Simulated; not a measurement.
A first try at a single point in a Gaussian basis of C2H7Sn, SMILES C[CH2][SnH2], using the DFT code, driven from Python.

`c2h7sn.py`:
```python
from pathlib import Path

import dft
from ase import Atoms

atoms = Atoms(["C", "C", "Sn", "H", "H", "H", "H", "H", "H", "H"], positions=[
    (-0.8771, 0.395, -0.5895),
    (-0.1661, -0.8224, -0.2252),
    (1.4715, -0.325, 1.0235),
    (-1.7105, 0.1862, -1.2566),
    (-0.2568, 1.1309, -1.1676),
    (-1.3081, 0.9562, 0.3119),
    (0.2401, -1.3172, -1.1379),
    (-0.7957, -1.4997, 0.3125),
    (0.9169, 0.4744, 2.5286),
    (2.5689, 0.7704, 0.2034),
])
c2h7sn = dft.Crystal.molecule_from_ase(atoms)

base = (
    c2h7sn.calculation()
    .basis(gaussian="x2c-TZVPPall")
    .correlation("MP2")
    .spin("collinear", total=2)
    .orbitals()
)
res = base.run(threads=1, pin="off", runs_dir="runs")
report = res.report

print("reference energy %16.6f eV" % report["reference_energy_ev"])
print("total energy     %16.6f eV" % report["free_energy_ev"])
print("occupied (up, down):", report["n_occupied"], " virtual:", report["n_virtual"], " frozen:", report["n_frozen"])

parts = report["correlation"]
for name in ("random_phase", "coupled_cluster", "perturbative"):
    if name in parts:
        print(f"{name:16s} {parts[name]['energy']['hartree']:12.7f} Ha")
if "second_order" in parts:
    pair = parts["second_order"]
    print(f"MP2 same spin {pair['same_spin']['hartree']:.7f} Ha, opposite spin {pair['opposite_spin']['hartree']:.7f} Ha")

field = report["mean_field"]
print("<S^2> =", round(abs(field["state"]["spin_squared"]), 4), " relativity:", field["relativity"])
print("passes:", field["passes"])
if "symmetry" in field:
    print("occupied orbitals by irrep:", field["symmetry"]["occupied"])

lines = Path(report["orbitals_path"]).read_text().splitlines()
field_of = lambda key: [line.split("=")[1].strip() for line in lines if line.startswith(key)]
orbitals = [(27.211386 * float(e), s, float(n)) for e, s, n in zip(field_of("Ene="), field_of("Spin="), field_of("Occup="))]
homo = max(e for e, _, n in orbitals if n > 0.5)
lumo = min(e for e, _, n in orbitals if n < 0.5)
for e, spin, n in sorted(orbitals):
    if homo - 15 < e < lumo + 5:
        print(f"{spin:6s} {e:10.3f} eV  occupation {n:.0f}")
```

```console
$ python c2h7sn.py
Traceback (most recent call last):
  File "c2h7sn.py", line 27, in <module>
    res = base.run(threads=1, pin="off", runs_dir="runs")
  ...
dft.GaussianBasisError: a molecule whose nuclei and cores have a total charge of 69 cannot have a net charge of 0 together with 2 unpaired electrons
$ echo $?
1
```
(Library frames cut from the traceback.)

Find the fault and give the corrected script.

The fault: the count of unpaired electrons doesn't fit the count of electrons. Mended:

```diff
--- before
+++ after
@@ -23,3 +23,3 @@
     .correlation("MP2")
-    .spin("collinear", total=2)
+    .spin("collinear", total=1)
     .orbitals()
```

With that change:

Running `python c2h7sn.py` prints:
```text
reference energy   -170172.295036 eV
total energy       -170191.262354 eV
occupied (up, down): [15, 14]  virtual: [185, 186]  frozen: 20
MP2 same spin -0.1869666 Ha, opposite spin -0.5100695 Ha
<S^2> = 0.7541  relativity: scalar
passes: {'evaluations': 11, 'products': 29}
occupied orbitals by irrep: [{'A': 35}, {'A': 34}]
Alpha     -22.719 eV  occupation 1
Beta      -22.584 eV  occupation 1
Alpha     -17.752 eV  occupation 1
Beta      -16.984 eV  occupation 1
Alpha     -16.912 eV  occupation 1
Beta      -16.860 eV  occupation 1
Alpha     -15.635 eV  occupation 1
Beta      -15.164 eV  occupation 1
Alpha     -14.548 eV  occupation 1
Beta      -14.394 eV  occupation 1
Alpha     -13.383 eV  occupation 1
Beta      -13.355 eV  occupation 1
Alpha     -11.702 eV  occupation 1
Beta      -11.336 eV  occupation 1
Alpha     -10.861 eV  occupation 1
Beta      -10.381 eV  occupation 1
Alpha      -8.033 eV  occupation 1
Beta        0.961 eV  occupation 0
Alpha       3.015 eV  occupation 0
Beta        3.305 eV  occupation 0
Alpha       3.696 eV  occupation 0
Alpha       3.893 eV  occupation 0
Beta        4.183 eV  occupation 0
Alpha       4.353 eV  occupation 0
Beta        4.405 eV  occupation 0
Beta        4.564 eV  occupation 0
Alpha       5.142 eV  occupation 0
Beta        5.295 eV  occupation 0
Alpha       5.393 eV  occupation 0
Beta        5.473 eV  occupation 0
```

Caveats:
- Total energies depend on the basis set; only differences at equal settings carry meaning.
- The geometry is a force-field or estimated start, not a minimum of this method, and the basis set is short of its limit.
- The species is open-shell (spin multiplicity 2).
- Levels such as HOMO and LUMO are orbital energies: in Hartree-Fock the gap is too wide and the LUMO hangs on the basis.
- S² is that of the Hartree-Fock reference.
- Timing: 19 s on 1 thread of Arm Neoverse V2, on a shared host, peak memory 0.73 GiB.

(Lines on the test bed's own set-up are left out of the output.)
